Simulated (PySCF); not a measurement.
# Solver options tried on SrBr

Do solver options change the result for SrBr, or only the number of cycles?

Computed with PySCF 2.14.0. Level: each script names its method and basis.

6 further runs of the same task are left out: 1 for a known fault of the program, 5 that didn't finish.

### 1 The starting structure

SrBr: 2 atoms, charge 0, spin multiplicity 2.

Bond lengths: Sr1–Br2 2.627 Å.

### 2 Base script

input.py reads:

```python
from pyscf import gto, scf, mp

mol = gto.M(
    atom='Sr 0 0 0; Br 0 0 2.627',
    basis='def2-svp',
    ecp={'Sr': 'def2-svp'},
    charge=0,
    spin=1,
    symmetry=True,
    verbose=4,
)
mf = scf.UHF(mol)
mf.kernel()
mp.MP2(mf, frozen=9).kernel()
mf.dip_moment()
print('orbital energies (hartree):', [e[max(0, n-3):n+3].round(4) for e, n in zip(mf.mo_energy, mol.nelec)])
```

Started as:

```bash
> OMP_NUM_THREADS=1 python input.py
```

The log of this run is left out.

It gives: E(SCF) = -2602.536850 Eh, 12 cycles, E(MP2) − E(SCF) = -0.29985 Eh, ⟨S²⟩ = 0.751, μ = 3.95 D (of the SCF density).

The bond length is a typed value, not an optimised one.

### 3 Smearing width 0.001 hartree

Edit 1 changes smearing width: none → 0.001 hartree; step after the SCF: mp2 → none.

Changes to input.py since step 2:

```diff
@@ -1,2 +1,2 @@
-from pyscf import gto, scf, mp
+from pyscf import gto, scf
 
@@ -12,4 +12,4 @@
 mf = scf.UHF(mol)
+mf = scf.addons.smearing_(mf, sigma=0.001, method='fermi')
 mf.kernel()
-mp.MP2(mf, frozen=9).kernel()
 mf.dip_moment()
```

Started as:

```bash
> OMP_NUM_THREADS=1 python input.py
```

Standard output:

```text
PySCF version 2.14.0

[INPUT] verbose = 4
[INPUT] num. atoms = 2
[INPUT] num. electrons = 45
[INPUT] charge = 0
[INPUT] spin (= nelec alpha-beta = 2S) = 1
[INPUT] symmetry True subgroup None
[INPUT] Mole.unit = angstrom
[INPUT] Symbol           X                Y                Z      unit          X                Y                Z       unit  Magmom
[INPUT]  1 Sr     0.000000000000   0.000000000000   0.000000000000 AA    0.000000000000   0.000000000000   0.000000000000 Bohr   0.0
[INPUT]  2 Br     0.000000000000   0.000000000000   2.627000000000 AA    0.000000000000   0.000000000000   4.964310529232 Bohr   0.0

nuclear repulsion = 70.5032446981348
point group symmetry = Coov
symmetry origin: [0.         0.         2.38014888]
symmetry axis x: [1. 0. 0.]
symmetry axis y: [0. 1. 0.]
symmetry axis z: [0. 0. 1.]
num. orbitals of irrep A1 = 21
num. orbitals of irrep E1x = 12
num. orbitals of irrep E1y = 12
num. orbitals of irrep E2x = 5
num. orbitals of irrep E2y = 5
number of shells = 21
number of NR pGTOs = 123
number of NR cGTOs = 55
basis = def2-svp
ecp = {'Sr': 'def2-svp'}

******** <class 'pyscf.scf.smearing.SmearingSymAdaptedUHF'> ********
method = SmearingSymAdaptedUHF
initial guess = minao
damping factor = 0
level_shift factor = 0
DIIS = <class 'pyscf.scf.diis.CDIIS'>
diis_start_cycle = 1
diis_space = 8
diis_damp = 0
SCF conv_tol = 1e-09
SCF conv_tol_grad = None
SCF max_cycles = 50
direct_scf = True
direct_scf_tol = 1e-13
number electrons alpha = 23  beta = 22
Freeze 0 electrons in irreps []
    45 free electrons in irreps A1 E1x E1y E2x E2y
Set gradient conv threshold to 3.16228e-05
init E= -2590.1586121742
    sigma = 0.001  Optimized mu = 0.0475346677431  entropy = 1.38629436112
    Total E(T) = -2602.11524570401  Free energy = -2602.11663199837  E0 = -2602.11593885119
cycle= 1 E= -2602.11524570401  delta_E=  -12  |g|= 1.51  |ddm|= 3.53
    sigma = 0.001  Optimized mu = -0.147980712876  entropy = 1.38629436112
    Total E(T) = -2602.45204280076  Free energy = -2602.45342909512  E0 = -2602.45273594794
cycle= 2 E= -2602.45204280076  delta_E= -0.337  |g|= 0.51  |ddm|= 3.16
    sigma = 0.001  Optimized mu = -0.0911199519572  entropy = 1.38629436112
    Total E(T) = -2602.48497953881  Free energy = -2602.48636583317  E0 = -2602.48567268599
cycle= 3 E= -2602.48497953881  delta_E= -0.0329  |g|= 0.117  |ddm|= 0.498
    sigma = 0.001  Optimized mu = -0.0956626991856  entropy = 1.38629436112
    Total E(T) = -2602.48656628992  Free energy = -2602.48795258428  E0 = -2602.4872594371
cycle= 4 E= -2602.48656628992  delta_E= -0.00159  |g|= 0.0232  |ddm|= 0.0718
    sigma = 0.001  Optimized mu = -0.0989453681807  entropy = 1.38629436112
    Total E(T) = -2602.48670473008  Free energy = -2602.48809102444  E0 = -2602.48739787726
cycle= 5 E= -2602.48670473008  delta_E= -0.000138  |g|= 0.0035  |ddm|= 0.0256
    sigma = 0.001  Optimized mu = -0.0992669591356  entropy = 1.38629436112
    Total E(T) = -2602.48672261947  Free energy = -2602.48810891383  E0 = -2602.48741576665
cycle= 6 E= -2602.48672261947  delta_E= -1.79e-05  |g|= 0.000889  |ddm|= 0.0107
    sigma = 0.001  Optimized mu = -0.0991459276313  entropy = 1.38629436112
    Total E(T) = -2602.48672359874  Free energy = -2602.48810989311  E0 = -2602.48741674593
cycle= 7 E= -2602.48672359874  delta_E= -9.79e-07  |g|= 0.000212  |ddm|= 0.00256
    sigma = 0.001  Optimized mu = -0.0991342977664  entropy = 1.38629436112
    Total E(T) = -2602.4867236546  Free energy = -2602.48810994897  E0 = -2602.48741680179
cycle= 8 E= -2602.4867236546  delta_E= -5.59e-08  |g|= 5.11e-05  |ddm|= 0.000624
    sigma = 0.001  Optimized mu = -0.0991352193226  entropy = 1.38629436112
    Total E(T) = -2602.48672365724  Free energy = -2602.4881099516  E0 = -2602.48741680442
cycle= 9 E= -2602.48672365724  delta_E= -2.64e-09  |g|= 6.47e-06  |ddm|= 0.000146
    sigma = 0.001  Optimized mu = -0.099134426944  entropy = 1.38629436112
    Total E(T) = -2602.48672365733  Free energy = -2602.48810995169  E0 = -2602.48741680451
cycle= 10 E= -2602.48672365733  delta_E= -8.41e-11  |g|= 1.41e-06  |ddm|= 2.52e-05
    sigma = 0.001  Optimized mu = -0.0991345042214  entropy = 1.38629436112
    Total E(T) = -2602.48672365733  Free energy = -2602.48810995169  E0 = -2602.48741680451
Extra cycle  E= -2602.48672365733  delta_E= -4.09e-12  |g|= 5.58e-07  |ddm|= 2.85e-06
converged SCF energy = -2602.48672365733  <S^2> = -1.4210855e-14  2S+1 = 1
Dipole moment(X, Y, Z, Debye):  0.00000,  0.00000, -4.09059
orbital energies (hartree): [array([-0.3821, -0.3821, -0.0991,  0.0256,  0.0256,  0.041 ]), array([-0.4025, -0.3821, -0.3821, -0.0991,  0.0256,  0.0256])]
```

Wall time 0.89 s (1 thread of Arm Neoverse V2, shared host).

This run: E(SCF) = -2602.486724 Eh, 10 cycles, ⟨S²⟩ = 0.000, μ = 4.09 D.

Smearing with one chemical potential does not keep the typed spin. The energy is that at the smeared occupations, without the entropy term. Smearing with one chemical potential need not keep the typed spin, and ⟨S²⟩ has no meaning at fractional occupations. Both spins end with the same levels: the smearing has lost the typed open shell.

### 4 Level shift 0.5 hartree

Edit 2 changes level shift: none → 0.5 hartree.

Changes to input.py since step 2:

```diff
@@ -12,2 +12,3 @@
 mf = scf.UHF(mol)
+mf.level_shift = 0.5
 mf.kernel()
```

Started as:

```bash
> OMP_NUM_THREADS=1 python input.py
```

Standard output:

```text
[lines on the frontier levels of each cycle are left out]
[... 30 set-up lines left out, the same as in an earlier log ...]
******** <class 'pyscf.scf.uhf_symm.SymAdaptedUHF'> ********
method = SymAdaptedUHF
[... 2 set-up lines left out, the same as in an earlier log ...]
level_shift factor = 0.5
[... 13 set-up lines left out, the same as in an earlier log ...]
init E= -2590.1586121742

cycle= 1 E= -2602.29159676461  delta_E= -12.1  |g|= 0.537  |ddm|= 4.36
cycle= 2 E= -2602.48437625852  delta_E= -0.193  |g|= 0.163  |ddm|= 1.55
cycle= 3 E= -2602.51218227048  delta_E= -0.0278  |g|= 0.0799  |ddm|= 0.855
cycle= 4 E= -2602.52252991219  delta_E= -0.0103  |g|= 0.0505  |ddm|= 0.55
cycle= 5 E= -2602.52871241775  delta_E= -0.00618  |g|= 0.0366  |ddm|= 0.435
cycle= 6 E= -2602.53289097023  delta_E= -0.00418  |g|= 0.0257  |ddm|= 0.368
cycle= 7 E= -2602.53509164686  delta_E= -0.0022  |g|= 0.0174  |ddm|= 0.257
cycle= 8 E= -2602.53608722115  delta_E= -0.000996  |g|= 0.0115  |ddm|= 0.167
cycle= 9 E= -2602.53651546935  delta_E= -0.000428  |g|= 0.00745  |ddm|= 0.106
cycle= 10 E= -2602.53669178856  delta_E= -0.000176  |g|= 0.00487  |ddm|= 0.0652
[... 8 lines of further cycles left out ...]
cycle= 19 E= -2602.53684973498  delta_E= -5.8e-07  |g|= 0.000297  |ddm|= 0.00161
cycle= 20 E= -2602.53685001988  delta_E= -2.85e-07  |g|= 0.000213  |ddm|= 0.00112
cycle= 21 E= -2602.53685015545  delta_E= -1.36e-07  |g|= 0.000147  |ddm|= 0.000757
cycle= 22 E= -2602.53685022275  delta_E= -6.73e-08  |g|= 9.84e-05  |ddm|= 0.000538
cycle= 23 E= -2602.53685025459  delta_E= -3.18e-08  |g|= 6.77e-05  |ddm|= 0.000372
cycle= 24 E= -2602.53685027031  delta_E= -1.57e-08  |g|= 4.59e-05  |ddm|= 0.000267
cycle= 25 E= -2602.53685027795  delta_E= -7.64e-09  |g|= 3.19e-05  |ddm|= 0.000191
cycle= 26 E= -2602.53685028157  delta_E= -3.61e-09  |g|= 2.18e-05  |ddm|= 0.00013
cycle= 27 E= -2602.53685028326  delta_E= -1.7e-09  |g|= 1.5e-05  |ddm|= 8.91e-05
cycle= 28 E= -2602.53685028407  delta_E= -8.07e-10  |g|= 1.02e-05  |ddm|= 6.07e-05
Extra cycle  E= -2602.53685028452  delta_E= -4.52e-10  |g|= 5.51e-06  |ddm|= 5.64e-05
converged SCF energy = -2602.53685028452  <S^2> = 0.75058175  2S+1 = 2.0005817

******** <class 'pyscf.mp.ump2.UMP2'> ********
nocc = (np.int64(14), np.int64(13)), nmo = (46, 46)
frozen orbitals 9
E(UMP2) = -2602.83670482772  E_corr = -0.299854543195766
E(SCS-UMP2) = -2602.81191166573  E_corr = -0.275061381206938
E_corr(same-spin) = -0.0978046968784397
E_corr(oppo-spin) = -0.202049846317326
Dipole moment(X, Y, Z, Debye):  0.00000,  0.00000, -3.94948
orbital energies (hartree): [array([-0.3789, -0.3789, -0.1986,  0.0114,  0.0114,  0.0311]), array([-3.971e-01, -3.792e-01, -3.792e-01, -2.000e-04,  4.880e-02,
        4.880e-02])]
```

It took 1.3 s on 1 thread of Arm Neoverse V2, shared host.

Outcome: E(SCF) = -2602.536850 Eh (no change), 28 cycles, E(MP2) − E(SCF) = -0.29985 Eh, ⟨S²⟩ = 0.751, μ = 3.95 D (of the SCF density).

### 5 Level shift 1 hartree

Edit 3 changes level shift: none → 1 hartree.

Changes to input.py since step 2:

```diff
@@ -12,2 +12,3 @@
 mf = scf.UHF(mol)
+mf.level_shift = 1.0
 mf.kernel()
```

Started as:

```bash
> OMP_NUM_THREADS=1 python input.py
```

Standard output:

```text
[lines on the frontier levels of each cycle are left out]
[... 34 set-up lines left out, the same as in an earlier log ...]
level_shift factor = 1.0
[... 13 set-up lines left out, the same as in an earlier log ...]
init E= -2590.1586121742

cycle= 1 E= -2602.33630292673  delta_E= -12.2  |g|= 0.508  |ddm|= 4.26
cycle= 2 E= -2602.45824942327  delta_E= -0.122  |g|= 0.197  |ddm|= 0.932
cycle= 3 E= -2602.49175043083  delta_E= -0.0335  |g|= 0.117  |ddm|= 0.648
cycle= 4 E= -2602.5070863163  delta_E= -0.0153  |g|= 0.0823  |ddm|= 0.507
cycle= 5 E= -2602.51631254844  delta_E= -0.00923  |g|= 0.0638  |ddm|= 0.427
cycle= 6 E= -2602.52301256788  delta_E= -0.0067  |g|= 0.0507  |ddm|= 0.389
cycle= 7 E= -2602.52781363646  delta_E= -0.0048  |g|= 0.0411  |ddm|= 0.335
cycle= 8 E= -2602.53119064619  delta_E= -0.00338  |g|= 0.0328  |ddm|= 0.275
cycle= 9 E= -2602.53331699951  delta_E= -0.00213  |g|= 0.0261  |ddm|= 0.203
cycle= 10 E= -2602.53470815053  delta_E= -0.00139  |g|= 0.0204  |ddm|= 0.16
[... 26 lines of further cycles left out ...]
cycle= 37 E= -2602.53685022568  delta_E= -3.17e-08  |g|= 0.000102  |ddm|= 0.000283
cycle= 38 E= -2602.53685024581  delta_E= -2.01e-08  |g|= 8.12e-05  |ddm|= 0.000223
cycle= 39 E= -2602.53685025878  delta_E= -1.3e-08  |g|= 6.45e-05  |ddm|= 0.000177
cycle= 40 E= -2602.53685026734  delta_E= -8.56e-09  |g|= 5.17e-05  |ddm|= 0.000144
cycle= 41 E= -2602.53685027316  delta_E= -5.82e-09  |g|= 4.19e-05  |ddm|= 0.000121
cycle= 42 E= -2602.53685027705  delta_E= -3.89e-09  |g|= 3.4e-05  |ddm|= 9.87e-05
cycle= 43 E= -2602.53685027964  delta_E= -2.58e-09  |g|= 2.76e-05  |ddm|= 8e-05
cycle= 44 E= -2602.53685028132  delta_E= -1.69e-09  |g|= 2.22e-05  |ddm|= 6.41e-05
cycle= 45 E= -2602.53685028244  delta_E= -1.12e-09  |g|= 1.8e-05  |ddm|= 5.13e-05
cycle= 46 E= -2602.53685028318  delta_E= -7.37e-10  |g|= 1.46e-05  |ddm|= 4.14e-05
Extra cycle  E= -2602.53685028416  delta_E= -9.8e-10  |g|= 8.04e-06  |ddm|= 8.28e-05
converged SCF energy = -2602.53685028416  <S^2> = 0.75058175  2S+1 = 2.0005817

******** <class 'pyscf.mp.ump2.UMP2'> ********
nocc = (np.int64(14), np.int64(13)), nmo = (46, 46)
frozen orbitals 9
E(UMP2) = -2602.83670515661  E_corr = -0.299854872456435
E(SCS-UMP2) = -2602.81191193747  E_corr = -0.27506165331651
E_corr(same-spin) = -0.0978048388052448
E_corr(oppo-spin) = -0.20205003365119
Dipole moment(X, Y, Z, Debye):  0.00000,  0.00000, -3.94978
orbital energies (hartree): [array([-0.3789, -0.3789, -0.1986,  0.0114,  0.0114,  0.0311]), array([-3.971e-01, -3.792e-01, -3.792e-01, -2.000e-04,  4.880e-02,
        4.880e-02])]
```

Run time: 1.6 s. Hardware: 1 thread of Arm Neoverse V2, shared host.

Outcome: E(SCF) = -2602.536850 Eh (no change), 46 cycles, E(MP2) − E(SCF) = -0.29985 Eh, ⟨S²⟩ = 0.751, μ = 3.95 D (of the SCF density).

### 6 Point-group symmetry off

Edit 4 changes point-group symmetry: on → off.

Changes to input.py since step 2:

```diff
@@ -8,3 +8,2 @@
     spin=1,
-    symmetry=True,
     verbose=4,
```

Started as:

```bash
> OMP_NUM_THREADS=1 python input.py
```

Standard output:

```text
[... 7 set-up lines left out, the same as in an earlier log ...]
[INPUT] symmetry False subgroup None
[... 12 set-up lines left out, the same as in an earlier log ...]
******** <class 'pyscf.scf.uhf.UHF'> ********
method = UHF
[... 14 set-up lines left out, the same as in an earlier log ...]
init E= -2590.1586121742
[... the frontier-level lines of each cycle are left out ...]

cycle= 1 E= -2602.1497884076  delta_E=  -12  |g|= 0.697  |ddm|= 4.53
cycle= 2 E= -2602.50311264467  delta_E= -0.353  |g|= 0.219  |ddm|= 3.88
cycle= 3 E= -2602.53331261749  delta_E= -0.0302  |g|= 0.0744  |ddm|= 0.458
cycle= 4 E= -2602.53593177885  delta_E= -0.00262  |g|= 0.0151  |ddm|= 0.203
cycle= 5 E= -2602.53658728889  delta_E= -0.000656  |g|= 0.00619  |ddm|= 0.138
cycle= 6 E= -2602.53679765409  delta_E= -0.00021  |g|= 0.00238  |ddm|= 0.0919
cycle= 7 E= -2602.53683547726  delta_E= -3.78e-05  |g|= 0.00112  |ddm|= 0.027
cycle= 8 E= -2602.53684607024  delta_E= -1.06e-05  |g|= 0.000624  |ddm|= 0.00881
cycle= 9 E= -2602.53685010461  delta_E= -4.03e-06  |g|= 0.000139  |ddm|= 0.0086
cycle= 10 E= -2602.53685028184  delta_E= -1.77e-07  |g|= 2.55e-05  |ddm|= 0.00224
cycle= 11 E= -2602.53685028475  delta_E= -2.91e-09  |g|= 5.18e-06  |ddm|= 0.000325
cycle= 12 E= -2602.53685028485  delta_E= -9.78e-11  |g|= 1.3e-06  |ddm|= 4.03e-05
Extra cycle  E= -2602.53685028485  delta_E= -5e-12  |g|= 5.91e-07  |ddm|= 5.05e-06
converged SCF energy = -2602.53685028485  <S^2> = 0.75058166  2S+1 = 2.0005816

******** <class 'pyscf.mp.ump2.UMP2'> ********
nocc = (np.int64(14), np.int64(13)), nmo = (46, 46)
frozen orbitals 9
E(UMP2) = -2602.83670408073  E_corr = -0.299853795882606
E(SCS-UMP2) = -2602.81191105133  E_corr = -0.275060766480769
E_corr(same-spin) = -0.0978043714365665
E_corr(oppo-spin) = -0.202049424446039
Dipole moment(X, Y, Z, Debye): -0.00000, -0.00000, -3.94880
orbital energies (hartree): [array([-0.3789, -0.3789, -0.1986,  0.0114,  0.0114,  0.0311]), array([-3.971e-01, -3.792e-01, -3.792e-01, -2.000e-04,  4.880e-02,
        4.880e-02])]
```

Wall time 1.1 s (1 thread of Arm Neoverse V2, shared host).

Outcome: E(SCF) = -2602.536850 Eh (no change), 12 cycles, E(MP2) − E(SCF) = -0.29985 Eh, ⟨S²⟩ = 0.751, μ = 3.95 D (of the SCF density).

### 7 Second-order solver on

Edit 5 changes second-order solver: off → on.

Changes to input.py since step 2:

```diff
@@ -12,2 +12,3 @@
 mf = scf.UHF(mol)
+mf = mf.newton()
 mf.kernel()
```

Started as:

```bash
> OMP_NUM_THREADS=1 python input.py
```

Standard output:

```text
[... 32 set-up lines left out, the same as in an earlier log ...]
******** <class 'pyscf.soscf.newton_ah.SecondOrderSymAdaptedUHF'> ********
method = SecondOrderSymAdaptedUHF
[... 13 set-up lines left out, the same as in an earlier log ...]
******** <class 'pyscf.scf.uhf_symm.SymAdaptedUHF'> Newton solver flags ********
SCF tol = 1e-09
conv_tol_grad = None
max. SCF cycles = 50
[... 2 set-up lines left out, the same as in an earlier log ...]
max_cycle_inner = 12
max_stepsize = 0.05
ah_start_tol = 1e+09
ah_level_shift = 0
ah_conv_tol = 1e-12
ah_lindep = 1e-14
ah_start_cycle = 1
ah_max_cycle = 40
ah_grad_trust_region = 2.5
kf_interval = 4
kf_trust_region = 5
canonicalization = True
Set conv_tol_grad to 3.16228e-05
[... 1 set-up line left out, the same as in an earlier log ...]
[... 1 set-up line left out, the same as in an earlier log ...]
[... 1 set-up line left out, the same as in an earlier log ...]
[... 1 set-up line left out, the same as in an earlier log ...]
Initial guess E= -2602.1497884076  |g|= 0.697028
macro= 0  E= -2602.51599911439  delta_E= -0.366211  |g|= 0.400867  3 KF 16 JK
macro= 1  E= -2602.53685028317  delta_E= -0.0208512  |g|= 0.000222502  4 KF 16 JK
macro= 2  E= -2602.53685028466  delta_E= -1.48657e-09  |g|= 2.24372e-05  1 KF 4 JK
macro= 3  E= -2602.53685028465  delta_E= 1.81899e-12  |g|= 8.86276e-06  1 KF 2 JK
Canonicalize SCF orbitals
macro X = 4  E=-2602.53685028465  |g|= 8.86276e-06  total 10 KF 43 JK
converged SCF energy = -2602.53685028465  <S^2> = 0.7505817  2S+1 = 2.0005816

******** <class 'pyscf.mp.ump2.UMP2'> ********
nocc = (np.int64(14), np.int64(13)), nmo = (46, 46)
frozen orbitals 9
E(UMP2) = -2602.83670448615  E_corr = -0.299854201495781
E(SCS-UMP2) = -2602.81191138074  E_corr = -0.275061096084973
E_corr(same-spin) = -0.097804552742266
E_corr(oppo-spin) = -0.202049648753515
Dipole moment(X, Y, Z, Debye):  0.00000,  0.00000, -3.94923
orbital energies (hartree): [array([-0.3789, -0.3789, -0.1986,  0.0114,  0.0114,  0.0311]), array([-3.971e-01, -3.792e-01, -3.792e-01, -2.000e-04,  4.880e-02,
        4.880e-02])]
```

It took 1.3 s on 1 thread of Arm Neoverse V2, shared host.

Outcome: E(SCF) = -2602.536850 Eh (no change), 4 macro-iterations, E(MP2) − E(SCF) = -0.29985 Eh, ⟨S²⟩ = 0.751, μ = 3.95 D (of the SCF density).

### 8 Damping 0.5

Edit 6 changes damping: none → 0.5.

Changes to input.py since step 2:

```diff
@@ -12,2 +12,4 @@
 mf = scf.UHF(mol)
+mf.damp = 0.5
+mf.diis_start_cycle = 8
 mf.kernel()
```

Started as:

```bash
> OMP_NUM_THREADS=1 python input.py
```

Standard output:

```text
[lines on the frontier levels of each cycle are left out]
[... 33 set-up lines left out, the same as in an earlier log ...]
damping factor = 0.5
[... 2 set-up lines left out, the same as in an earlier log ...]
diis_start_cycle = 8
[... 11 set-up lines left out, the same as in an earlier log ...]
init E= -2590.1586121742

cycle= 1 E= -2602.1497884076  delta_E=  -12  |g|= 0.697  |ddm|= 4.53
cycle= 2 E= -2602.45969576247  delta_E= -0.31  |g|= 0.273  |ddm|= 2.33
cycle= 3 E= -2602.51649828286  delta_E= -0.0568  |g|= 0.127  |ddm|= 1.01
cycle= 4 E= -2602.53024662671  delta_E= -0.0137  |g|= 0.0629  |ddm|= 0.466
cycle= 5 E= -2602.53424254308  delta_E= -0.004  |g|= 0.0334  |ddm|= 0.249
cycle= 6 E= -2602.53565837605  delta_E= -0.00142  |g|= 0.0192  |ddm|= 0.151
cycle= 7 E= -2602.53625240191  delta_E= -0.000594  |g|= 0.012  |ddm|= 0.0987
cycle= 8 E= -2602.53671551596  delta_E= -0.000463  |g|= 0.00516  |ddm|= 0.134
cycle= 9 E= -2602.53681534586  delta_E= -9.98e-05  |g|= 0.00258  |ddm|= 0.0597
cycle= 10 E= -2602.53684929612  delta_E= -3.4e-05  |g|= 0.000374  |ddm|= 0.0551
cycle= 11 E= -2602.53684990394  delta_E= -6.08e-07  |g|= 0.000192  |ddm|= 0.00335
cycle= 12 E= -2602.53685015689  delta_E= -2.53e-07  |g|= 0.000104  |ddm|= 0.00128
cycle= 13 E= -2602.53685025933  delta_E= -1.02e-07  |g|= 5.33e-05  |ddm|= 0.000993
cycle= 14 E= -2602.53685028361  delta_E= -2.43e-08  |g|= 1.25e-05  |ddm|= 0.000634
cycle= 15 E= -2602.53685028483  delta_E= -1.22e-09  |g|= 2.94e-06  |ddm|= 0.000171
cycle= 16 E= -2602.53685028485  delta_E= -2e-11  |g|= 7.52e-07  |ddm|= 1.89e-05
Extra cycle  E= -2602.53685028486  delta_E= -7.28e-12  |g|= 3.49e-07  |ddm|= 2.82e-06
converged SCF energy = -2602.53685028486  <S^2> = 0.75058165  2S+1 = 2.0005816

******** <class 'pyscf.mp.ump2.UMP2'> ********
nocc = (np.int64(14), np.int64(13)), nmo = (46, 46)
frozen orbitals 9
E(UMP2) = -2602.83670409766  E_corr = -0.299853812805401
E(SCS-UMP2) = -2602.81191106557  E_corr = -0.275060780716867
E_corr(same-spin) = -0.0978043784418615
E_corr(oppo-spin) = -0.202049434363539
Dipole moment(X, Y, Z, Debye):  0.00000,  0.00000, -3.94881
orbital energies (hartree): [array([-0.3789, -0.3789, -0.1986,  0.0114,  0.0114,  0.0311]), array([-3.971e-01, -3.792e-01, -3.792e-01, -2.000e-04,  4.880e-02,
        4.880e-02])]
```

Run time: 1.1 s. Hardware: 1 thread of Arm Neoverse V2, shared host.

Result: E(SCF) = -2602.536850 Eh (no change), 16 cycles, E(MP2) − E(SCF) = -0.29985 Eh, ⟨S²⟩ = 0.751, μ = 3.95 D (of the SCF density).

The script also starts DIIS later, which adds to the count of cycles.

### 9 Side by side

| run | E(SCF) (hartree) | from base (eV) | cycles | gap, α spin (eV) | SCF dipole (D) | after the SCF |
| --- | --- | --- | --- | --- | --- | --- |
| base | -2602.536850 | 0 | 12 | 5.71 | 3.95 | MP2 correlation -8.159 eV, core frozen |
| smearing width 0.001 hartree | -2602.486724 | not comparable | 10 | n/a | 4.09 | n/a |
| level shift 0.5 hartree | -2602.536850 | 0.0000 | 28 | 5.71 | 3.95 | MP2 correlation -8.159 eV, core frozen |
| level shift 1 hartree | -2602.536850 | 0.0000 | 46 | 5.71 | 3.95 | MP2 correlation -8.159 eV, core frozen |
| point-group symmetry off | -2602.536850 | 0.0000 | 12 | 5.71 | 3.95 | MP2 correlation -8.159 eV, core frozen |
| second-order solver on | -2602.536850 | 0.0000 | 4 macro | 5.71 | 3.95 | MP2 correlation -8.159 eV, core frozen |
| damping 0.5 | -2602.536850 | 0.0000 | 16 | 5.71 | 3.95 | MP2 correlation -8.159 eV, core frozen |

Wall time on 1 thread of Arm Neoverse V2, shared host, start-up included: base 1.2 s; smearing width 0.001 hartree 0.89 s; level shift 0.5 hartree 1.3 s; level shift 1 hartree 1.6 s; point-group symmetry off 1.1 s; second-order solver on 1.3 s; damping 0.5 1.1 s.

Distance from each run's final energy (log10 hartree) by cycle:

| run | cycle 1 | cycle 2 | cycle 3 | cycle 5 | cycle 8 | cycle 12 |
| --- | --- | --- | --- | --- | --- | --- |
| base | -0.4 | -1.5 | -2.5 | -3.6 | -5.4 | < -11 |
| smearing width 0.001 hartree | -0.4 | -1.5 | -2.8 | -4.7 | -8.6 | done |
| level shift 0.5 hartree | -0.6 | -1.3 | -1.6 | -2.1 | -3.1 | -4.3 |
| level shift 1 hartree | -0.7 | -1.1 | -1.3 | -1.7 | -2.2 | -3.1 |
| point-group symmetry off | -0.4 | -1.5 | -2.5 | -3.6 | -5.4 | < -11 |
| second-order solver on | -1.7 | -8.8 | -11.0 | done | done | done |
| damping 0.5 | -0.4 | -1.1 | -1.7 | -2.6 | -3.9 | -6.9 |

What this shows: The SCF energy stays the same, to the digits that matter, with level shift 0.5 hartree or level shift 1 hartree or point-group symmetry off or second-order solver on or damping 0.5. The base needs 12 cycles and the run with level shift 1 hartree needs 46.
